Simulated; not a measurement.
# C2H4BN: vertical energies of changing the electron count from a Python script

What does it cost to change the electron count of C2H4BN? Wanted for C2H4BN: vertical energies of changing the electron count. SMILES: BN=C=C.

All numbers are computed with the Python package of the program. Level of theory: CAM-B3LYP/def2-SVPD.

## 1. The structure

Bond lengths: B1–N2 1.475 Å, N2–C3 1.258 Å, C3–C4 1.336 Å, B1–H5 1.194 Å, B1–H6 1.253 Å, C4–H7 1.075 Å, C4–H8 1.066 Å. Angles: B1–N2–C3 118.5°, N2–B1–H5 125.0°, N2–B1–H6 119.4°, H5–B1–H6 115.5°, N2–C3–C4 174.3°, C3–C4–H7 118.3°, C3–C4–H8 120.0°, H7–C4–H8 120.9°.

The script holds or builds the structure itself.

## 2. The script

Contents of run_ip.py:

```python
"""Removing and adding an electron on C2H4BN at fixed geometry."""

from dataclasses import dataclass

import dft


@dataclass(frozen=True)
class RunConfig:
    basis_set: str = "def2-SVPD"
    functional: str = "CAM-B3LYP"


settings = RunConfig()


def energy(molecule, charge=0, unpaired=0):
    calc = (
        molecule.calculation()
        .basis(gaussian=settings.basis_set)  # the orbital basis, by name
        .functional(settings.functional)
    )
    if charge:
        calc = calc.charge(charge)
    if unpaired:
        calc = calc.spin("collinear", total=unpaired)
    report = calc.run().report
    if report["published_state_doubts"]:
        print("  doubts:", report["published_state_doubts"])
    return report["free_energy_ev"]


def main() -> None:
    c2h4bn = (
        dft.Crystal.molecule()
        .atom("B", (-0.6376, 1.5416, -0.5002))
        .atom("N", (-0.2614, 0.7751, 0.702))
        .atom("C", (0.1665, -0.3983, 0.555))
        .atom("C", (0.742, -1.5971, 0.4286))
        .atom("H", (-0.5985, 1.1242, -1.6181))
        .atom("H", (-1.1088, 2.6959, -0.3711))
        .atom("H", (0.7822, -2.0429, -0.549))
        .atom("H", (1.0077, -2.1556, 1.2971))
    )

    # delta-SCF style differences, no relaxation
    parent = energy(c2h4bn, 0, 0)
    cation = energy(c2h4bn, 1, 1)
    print(f"E(N)   = {parent:.5f} eV")
    print(f"E(N-1) = {cation:.5f} eV  (1 unpaired)")
    print(f"vertical ionisation energy {cation - parent:.3f} eV")
    anion = energy(c2h4bn, -1, 1)
    print(f"E(N+1) = {anion:.5f} eV  (1 unpaired)")
    print(f"vertical electron affinity {parent - anion:.3f} eV" + ("" if anion < parent else " (unbound in this basis)"))
    print(f"fundamental gap IP - EA = {cation + anion - 2 * parent:.3f} eV")


if __name__ == "__main__":
    main()
```

## 3. The input behind the calls

The engine receives this input (first run):

```yaml
crystal:
  periodic: [false, false, false]
  atoms:
    - { symbol: B, position_ang: [-0.6376, 1.5416, -0.5002] }
    - { symbol: "N", position_ang: [-0.2614, 0.7751, 0.702] }
    - { symbol: C, position_ang: [0.1665, -0.3983, 0.555] }
    - { symbol: C, position_ang: [0.742, -1.5971, 0.4286] }
    - { symbol: H, position_ang: [-0.5985, 1.1242, -1.6181] }
    - { symbol: H, position_ang: [-1.1088, 2.6959, -0.3711] }
    - { symbol: H, position_ang: [0.7822, -2.0429, -0.549] }
    - { symbol: H, position_ang: [1.0077, -2.1556, 1.2971] }
basis:
  gaussian:
    orbitals: def2-SVPD
hamiltonian:
  xc: cam_b3lyp
```

## 4. Launch

Command:

```
python run_ip.py
```

What it wrote:

```text
E(N)   = -4298.01412 eV
E(N-1) = -4288.78495 eV  (1 unpaired)
vertical ionisation energy 9.229 eV
E(N+1) = -4297.93928 eV  (1 unpaired)
vertical electron affinity -0.075 eV (unbound in this basis)
fundamental gap IP - EA = 9.304 eV
```

Run time: 21 s. Hardware: 1 thread of Arm Neoverse V2, shared host; peak memory 0.4 GiB.

## 5. What changed from run to run

The engine's inputs for the other runs:

Run 2, against run 1:

```diff
@@ -16,0 +17,4 @@
+magnetization:
+  spin_polarized: true
+  initial_magnetization: 1.0
+total_charge: 1.0
```

Run 3, against run 1:

```diff
@@ -16,0 +17,4 @@
+magnetization:
+  spin_polarized: true
+  initial_magnetization: 1.0
+total_charge: -1.0
```

Lines on the test bed's own set-up are left out of the output.

## 6. What each run gave

One row for each of the 3 runs:

```
run             system  unpaired or total moment  energy (eV)  <S²>  SCF cycles  CPU time (s)
  1             C2H4BN                   not set   -4298.0141  0.00          18           2.7
  2  C2H4BN, charge +1                         1   -4288.7850  0.78          25           5.8
  3  C2H4BN, charge -1                         1   -4297.9393  0.76          33            12
```

Totals carry meaning only in balanced differences at one level of theory.

## 7. Results

| quantity | value |
| --- | --- |
| vertical ionisation energy | 9.229 eV |
| vertical electron affinity | -0.075 eV |
| runs compared | 3 |

In words: The ionisation energy is a difference of two total energies at the neutral geometry. The added electron isn't bound in this basis, so the negative affinity reflects the basis as much as the molecule. At this unrelaxed geometry removing an electron costs 9.23 eV and an added one is unbound in this basis (by 0.07 eV). Notes:
- The geometry is a force-field or estimated start, not a minimum of this method, and the basis set is short of its limit. All parts are taken at fixed geometry, without zero-point energy. At an unrelaxed start these energies can be a whole eV from those at the minimum, and a small affinity can change sign.
- A negative electron affinity means that the anion is unbound here; its size hangs on the basis and tends to about zero as the basis grows, and so does its part in any gap built on it.
